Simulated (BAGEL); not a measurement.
**C2H5AlS (SMILES C=[C]([AlH2])S) at HF/6-31G(d) (density fitting with qzvpp-jkfit, spherical functions)**

Aim: the vertical singlet–triplet gap of C2H5AlS at HF/6-31G* (density fitting with qzvpp-jkfit, spherical functions), from 2 runs. 

The calculation is run with BAGEL 1.2.2.

2 further runs of the same task are left out: 2 set aside as unsound or not needed. Runs told in other sessions of the task aren't counted.

## (1) The structure to begin with

The species is C2H5AlS (9 atoms), meant as a singlet with charge 0. As SMILES, `C=[C]([AlH2])S`. Geometry: relaxed at PBE0-D4/def2-TZVP. This is one conformer, not always the lowest.

Bond lengths: C1–C2 1.340 Å, C2–Al3 1.942 Å, C2–S4 1.757 Å, C1–H5 1.086 Å, C1–H6 1.089 Å, Al3–H7 1.584 Å, Al3–H8 1.587 Å, S4–H9 1.342 Å. Angles: C1–C2–Al3 118.3°, C1–C2–S4 120.0°, Al3–C2–S4 121.6°, C2–C1–H5 120.3°, C2–C1–H6 123.6°, C2–Al3–H7 118.0°, C2–Al3–H8 118.7°, C2–S4–H9 97.6°, H5–C1–H6 116.1°, H7–Al3–H8 123.3°.

## (2) A single-point energy at HF/6-31G(d) (density fitting with qzvpp-jkfit, spherical functions)

calc.json

```json
{ "bagel": [

{
  "title": "molecule",
  "basis": "6-31gs.json",
  "df_basis": "qzvpp-jkfit",
  "angstrom": true,
  "geometry": [
    { "atom": "C", "xyz": [   -0.052000,    1.292400,   -0.845400 ] },
    { "atom": "C", "xyz": [   -0.306500,    0.328600,    0.050700 ] },
    { "atom": "Al", "xyz": [    0.856000,   -1.226200,    0.087600 ] },
    { "atom": "S", "xyz": [   -1.665000,    0.490100,    1.153000 ] },
    { "atom": "H", "xyz": [    0.786500,    1.197000,   -1.528500 ] },
    { "atom": "H", "xyz": [   -0.647600,    2.198400,   -0.942300 ] },
    { "atom": "H", "xyz": [    2.057300,   -1.282500,   -0.943100 ] },
    { "atom": "H", "xyz": [    0.559000,   -2.374400,    1.142300 ] },
    { "atom": "H", "xyz": [   -1.499300,   -0.669600,    1.808500 ] }
  ]
},
{ "title": "hf" },
{ "title": "print", "file": "orbitals.molden", "orbitals": true }

]}
```

The basis set 6-31G* is read from a file made from the Basis Set Exchange's data (not shown).

On the command line:

```sh
$ BAGEL_NUM_THREADS=1 BAGEL calc.json > calc.out
```

Standard output:

```text
* using 1 threads per process

  ===============================================================
  ===============================================================

  *** Geometry ***

  { "atom" : "C", "xyz" : [     -0.098266,      2.442282,     -1.597574 ] },
  { "atom" : "C", "xyz" : [     -0.579201,      0.620964,      0.095809 ] },
  { "atom" : "Al", "xyz" : [      1.617606,     -2.317182,      0.165540 ] },
  { "atom" : "S", "xyz" : [     -3.146394,      0.926155,      2.178854 ] },
  { "atom" : "H", "xyz" : [      1.486270,      2.262002,     -2.888446 ] },
  { "atom" : "H", "xyz" : [     -1.223787,      4.154374,     -1.780689 ] },
  { "atom" : "H", "xyz" : [      3.887734,     -2.423574,     -1.782201 ] },
  { "atom" : "H", "xyz" : [      1.056357,     -4.486966,      2.158634 ] },
  { "atom" : "H", "xyz" : [     -2.833266,     -1.265361,      3.417570 ] },

  Number of auxiliary basis functions:      496

  Since a DF basis is specified, we compute 2- and 3-index integrals:
    o Being stored without compression. Storage requirement is 0.022 GB

  Number of basis functions:       74
  Number of electrons      :       46

    * METHOD: MOLECULE                             0.19

  *** RHF ***

  === Nuclear Repulsion ===
   179.1389422896

      * DIIS with orbital gradients will be used.

  === RHF iteration (6-31gs.json) ===
      0       -717.91693351          0.01310912           0.04
      1       -717.99823392          0.00578592           0.04
      2       -718.01305525          0.00158138           0.04
      3       -718.01494627          0.00022985           0.04
      4       -718.01502677          0.00009527           0.04
      5       -718.01504041          0.00003588           0.04
      6       -718.01504204          0.00001622           0.04
      7       -718.01504229          0.00000429           0.04
      8       -718.01504231          0.00000179           0.04
      9       -718.01504232          0.00000046           0.04
     10       -718.01504232          0.00000015           0.04
     11       -718.01504232          0.00000005           0.04
     12       -718.01504232          0.00000002           0.04
     13       -718.01504232          0.00000001           0.04
    * SCF iteration converged.

    * Permanent dipole moment:
           (   -0.392191,     0.218850,     0.198598) a.u.

    * METHOD: HF                                   0.69

    * METHOD: PRINT                                0.01

  ===============================================================
```

Run time: 1.1 s. Hardware: 1 thread of AMD EPYC 9R45 (Zen 5), shared host; peak memory 0.11 GiB.

## (3) The triplet

hf.json

```json
{ "bagel": [

{
  "title": "molecule",
  "basis": "6-31gs.json",
  "df_basis": "qzvpp-jkfit",
  "angstrom": true,
  "geometry": [
    { "atom": "C", "xyz": [      -0.052000,       1.292400,      -0.845400 ] },
    { "atom": "C", "xyz": [      -0.306500,       0.328600,       0.050700 ] },
    { "atom": "Al", "xyz": [       0.856000,      -1.226200,       0.087600 ] },
    { "atom": "S", "xyz": [      -1.665000,       0.490100,       1.153000 ] },
    { "atom": "H", "xyz": [       0.786500,       1.197000,      -1.528500 ] },
    { "atom": "H", "xyz": [      -0.647600,       2.198400,      -0.942300 ] },
    { "atom": "H", "xyz": [       2.057300,      -1.282500,      -0.943100 ] },
    { "atom": "H", "xyz": [       0.559000,      -2.374400,       1.142300 ] },
    { "atom": "H", "xyz": [      -1.499300,      -0.669600,       1.808500 ] }
  ]
},

{ "title": "uhf", "nopen": 2 },

{ "title": "print", "file": "orbitals.molden", "orbitals": true }

]}
```

The basis set 6-31G* is read from a file made from the Basis Set Exchange's data (not shown).

On the command line:

```sh
$ BAGEL_NUM_THREADS=1 BAGEL hf.json > hf.out
```

Standard output:

```text
* using 1 threads per process

  ===============================================================
  ===============================================================

  *** Geometry ***

  { "atom" : "C", "xyz" : [     -0.098266,      2.442282,     -1.597574 ] },
  { "atom" : "C", "xyz" : [     -0.579201,      0.620964,      0.095809 ] },
  { "atom" : "Al", "xyz" : [      1.617606,     -2.317182,      0.165540 ] },
  { "atom" : "S", "xyz" : [     -3.146394,      0.926155,      2.178854 ] },
  { "atom" : "H", "xyz" : [      1.486270,      2.262002,     -2.888446 ] },
  { "atom" : "H", "xyz" : [     -1.223787,      4.154374,     -1.780689 ] },
  { "atom" : "H", "xyz" : [      3.887734,     -2.423574,     -1.782201 ] },
  { "atom" : "H", "xyz" : [      1.056357,     -4.486966,      2.158634 ] },
  { "atom" : "H", "xyz" : [     -2.833266,     -1.265361,      3.417570 ] },

  Number of auxiliary basis functions:      496

  Since a DF basis is specified, we compute 2- and 3-index integrals:
    o Being stored without compression. Storage requirement is 0.022 GB

  Number of basis functions:       74
  Number of electrons      :       46

    * METHOD: MOLECULE                             0.18

  *** Open-shell HF ***

  === Nuclear Repulsion ===
   179.1389422896

      * DIIS with orbital gradients will be used.

  === UHF iteration (6-31gs.json) ===
      0       -717.75323868          0.03032704           0.08
      1       -717.85141581          0.01920973           0.08
      2       -717.87903983          0.01385122           0.08
      3       -717.90294290          0.00205084           0.08
      4       -717.90589091          0.00131692           0.08
      5       -717.90762710          0.00104030           0.08
      6       -717.91073586          0.00058771           0.08
      7       -717.91180595          0.00038165           0.08
      8       -717.91238931          0.00022185           0.08
      9       -717.91250560          0.00014879           0.08
     10       -717.91258440          0.00010115           0.08
     11       -717.91259742          0.00002210           0.08
     12       -717.91259898          0.00000881           0.08
     13       -717.91259921          0.00000318           0.08
     14       -717.91259929          0.00000184           0.08
     15       -717.91259933          0.00000089           0.08
     16       -717.91259934          0.00000045           0.08
     17       -717.91259934          0.00000027           0.08
     18       -717.91259934          0.00000011           0.08
     19       -717.91259934          0.00000005           0.08
     20       -717.91259934          0.00000002           0.08
     21       -717.91259934          0.00000001           0.08
    * SCF iteration converged.

    * S^2 (UHF) is 2.0193

    * Permanent dipole moment:
           (    0.068844,    -0.152143,     0.043469) a.u.

    * METHOD: UHF                                  1.86

    * METHOD: PRINT                                0.01

  ===============================================================
```

Run time: 2.3 s. Hardware: 1 thread of AMD EPYC 9R45 (Zen 5), shared host; peak memory 0.11 GiB.

## (4) What came out

Level: HF/6-31G* (density fitting with qzvpp-jkfit, spherical functions).

| quantity | value |
| --- | --- |
| singlet: total energy | -718.01504 Eh |
| singlet: dipole moment | 1.25 D |
| singlet: HOMO energy | -8.72 eV |
| singlet: LUMO energy | 1.03 eV |
| singlet: HOMO–LUMO gap | 9.76 eV |
| triplet: total energy | -717.91260 Eh |
| triplet: dipole moment | 0.44 D |
| triplet: ⟨S²⟩ | 2.019 |
| vertical energy of the triplet above the singlet | 2.788 eV |

In words: At this shape the triplet lies 2.79 eV (269 kJ/mol) above the singlet.
